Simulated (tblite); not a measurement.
# [CrCl6]3− ([CrCl6]3-) at GFN2-xTB (ALPB woctanol, solution state bar1mol)

What is the energy change on altering one bond length of [CrCl6]3− ([CrCl6]3-) at GFN2-xTB (ALPB woctanol, solution state bar1mol)? Input form: an ASE script.

The results are computed with tblite 0.8.0.

7 further runs of the same task are left out: 1 that didn't finish, 6 set aside as unsound or not needed.

### Step 1. The system as given

[CrCl6]3−: 7 atoms, total charge -3, spin state quartet. SMILES: `[Cl][Cr-3]([Cl])([Cl])([Cl])([Cl])[Cl]`. Geometry: a GFN2-xTB relaxation, a rough one for these elements and not checked as a minimum.

Bond lengths: Cr1–Cl2 2.353 Å, Cr1–Cl3 2.353 Å, Cr1–Cl4 2.352 Å, Cr1–Cl5 2.355 Å, Cr1–Cl6 2.352 Å, Cr1–Cl7 2.353 Å. Some angles: Cl2–Cr1–Cl3 179.9°, Cl2–Cr1–Cl4 90.0°, Cl2–Cr1–Cl5 90.0°, Cl2–Cr1–Cl6 89.9°, Cl2–Cr1–Cl7 90.0°, Cl3–Cr1–Cl4 90.0°, Cl3–Cr1–Cl5 90.0°, Cl3–Cr1–Cl6 90.0°, Cl3–Cr1–Cl7 90.1°, Cl4–Cr1–Cl5 179.7°.

### Step 2. The energy at GFN2-xTB (ALPB woctanol, solution state bar1mol)

The input, script.py:

```python
import json
import numpy as np
from ase import Atom, Atoms
from tblite.ase import TBLite
from ase.units import Hartree
from ase.units import Debye

system = Atoms([
    Atom("Cr", (0.000570, -0.002480, -0.000510)),
    Atom("Cl", (-0.019480, -0.009480, 2.352190)),
    Atom("Cl", (0.020300, 0.009650, -2.353830)),
    Atom("Cl", (2.352920, 0.004430, 0.019630)),
    Atom("Cl", (-2.353980, 0.003890, -0.021950)),
    Atom("Cl", (-0.008100, 2.349510, 0.012530)),
    Atom("Cl", (0.007770, -2.355530, -0.008060)),
])
start = system.get_positions()

system.calc = TBLite(
    method="GFN2-xTB",
    charge=-3,
    multiplicity=4,
    spin_polarization=1.0,
    solvation=("alpb", "woctanol", "bar1mol"),
)
print(f"Energy: {system.get_potential_energy() / Hartree:.6f} Eh")
print(f"Dipole: {np.linalg.norm(system.get_dipole_moment()) / Debye:.4f} D")
for a, q in zip(system, system.get_charges()):
    print(f"{a.symbol}{a.index + 1} {q:+.4f}")
json.dump(dict(energy=system.get_potential_energy(), forces=system.get_forces().tolist(), dipole=system.get_dipole_moment().tolist(), charges=system.get_charges().tolist(),
               symbols=system.get_chemical_symbols(), start=start.tolist(), final=system.positions.tolist()), open("results.json", "w"))
```

On the command line:

```
$ python script.py
```

Standard output:

```text
------------------------------------------------------------
  cycle        total energy    energy error   density error
------------------------------------------------------------
      1     -28.53423941822  -2.8531698E+01   3.0836680E-01
      2     -22.57678567429   5.9574537E+00   5.6862985E-01
      3     -30.38546492735  -7.8086793E+00   2.2586219E-01
      4     -30.39197292444  -6.5079971E-03   2.2023249E-01
      5     -30.62960586892  -2.3763294E-01   5.4357899E-02
      6     -30.63360280813  -3.9969392E-03   4.8893996E-02
      7     -30.65473839776  -2.1135590E-02   1.3619704E-02
      8     -30.65473682908   1.5686820E-06   1.4061464E-02
      9     -30.65475674596  -1.9916879E-05   3.1301452E-03
     10     -30.65486505542  -1.0830947E-04   1.5105030E-03
     11     -30.65487021747  -5.1620424E-06   6.7120023E-04
     12     -30.65487076313  -5.4566338E-07   1.3552675E-04
     13     -30.65487079702  -3.3886529E-08   4.7448648E-05
     14     -30.65487079363   3.3849368E-09   2.8926314E-05
     15     -30.65487079742  -3.7921879E-09   4.8247198E-05
     16     -30.65487079668   7.4337336E-10   1.2961581E-05
------------------------------------------------------------

 total:                                   0.023 sec
Energy: -30.654871 Eh
Dipole: 0.0081 D
Cr1 +0.6236
Cl2 -0.6038
Cl3 -0.6041
Cl4 -0.6036
Cl5 -0.6045
Cl6 -0.6037
Cl7 -0.6040
```

It took 0.14 s on 1 thread of Intel Xeon 6975P-C (Granite Rapids), shared host.

### Step 3. The distorted shape, same level

script.py, as its differences from that of step 2:

```diff
@@ -4,3 +4,3 @@
 from tblite.ase import TBLite
-from ase.units import Hartree
+from ase.units import kcal, mol as mol_
 from ase.units import Debye
@@ -13,3 +13,3 @@
     Atom("Cl", (-2.353980, 0.003890, -0.021950)),
-    Atom("Cl", (-0.008100, 2.349510, 0.012530)),
+    Atom("Cl", (-0.009832, 2.819457, 0.015136)),
     Atom("Cl", (0.007770, -2.355530, -0.008060)),
@@ -25,6 +25,5 @@
 )
-print(f"Energy: {system.get_potential_energy() / Hartree:.6f} Eh")
+print(f"E: {system.get_potential_energy() / (kcal / mol_):.6f} kcal/mol")
 print(f"Dipole: {np.linalg.norm(system.get_dipole_moment()) / Debye:.4f} D")
-for a, q in zip(system, system.get_charges()):
-    print(f"{a.symbol}{a.index + 1} {q:+.4f}")
+print("Charges:", np.round(system.get_charges(), 4))
 json.dump(dict(energy=system.get_potential_energy(), forces=system.get_forces().tolist(), dipole=system.get_dipole_moment().tolist(), charges=system.get_charges().tolist(),
```

On the command line:

```
$ python script.py
```

Standard output:

```text
------------------------------------------------------------
  cycle        total energy    energy error   density error
------------------------------------------------------------
      1     -28.83590001294  -2.8832081E+01   3.0307002E-01
      2     -22.84650957712   5.9893904E+00   5.6630398E-01
      3     -30.34356611967  -7.4970565E+00   2.2396641E-01
      4     -30.37672613819  -3.3160019E-02   1.9465216E-01
      5     -30.58970453680  -2.1297840E-01   7.0922146E-02
      6     -30.60363642871  -1.3931892E-02   6.2678701E-02
      7     -30.64115325408  -3.7516825E-02   1.9061663E-02
      8     -30.64285617786  -1.7029238E-03   1.2972312E-02
      9     -30.64427064225  -1.4144644E-03   3.4406105E-03
     10     -30.64427034402   2.9822479E-07   1.0969071E-03
     11     -30.64427179644  -1.4524210E-06   8.6144801E-04
     12     -30.64428383739  -1.2040947E-05   2.5202351E-04
     13     -30.64428398867  -1.5128088E-07   1.5114151E-04
     14     -30.64428411167  -1.2299730E-07   6.1467673E-05
     15     -30.64428413370  -2.2035060E-08   1.9930850E-05
------------------------------------------------------------

 total:                                   0.022 sec
E: -19229.578614 kcal/mol
Dipole: 2.7846 D
Charges: [ 0.6035 -0.5877 -0.5879 -0.5874 -0.5883 -0.7187 -0.5335]
```

Run time: 0.14 s. Hardware: 1 thread of Intel Xeon 6975P-C (Granite Rapids), shared host.

### Step 4. Results

At GFN2-xTB (ALPB woctanol, solution state bar1mol):

```
                                                           quantity         value
                                          first shape: total energy  -30.65487 Eh
                              first shape: largest force on an atom    0.207 eV/Å
                                      distorted shape: total energy  -30.64428 Eh
                          distorted shape: largest force on an atom    0.997 eV/Å
energy change with the Cr1–Cl6 bond stretched from 2.352 to 2.822 Å      0.288 eV
```

In words: With the Cr1–Cl6 bond stretched from 2.352 to 2.822 Å the energy rises by 0.29 eV (6.6 kcal/mol). The first shape isn't relaxed at this level, so the change isn't measured from a minimum.
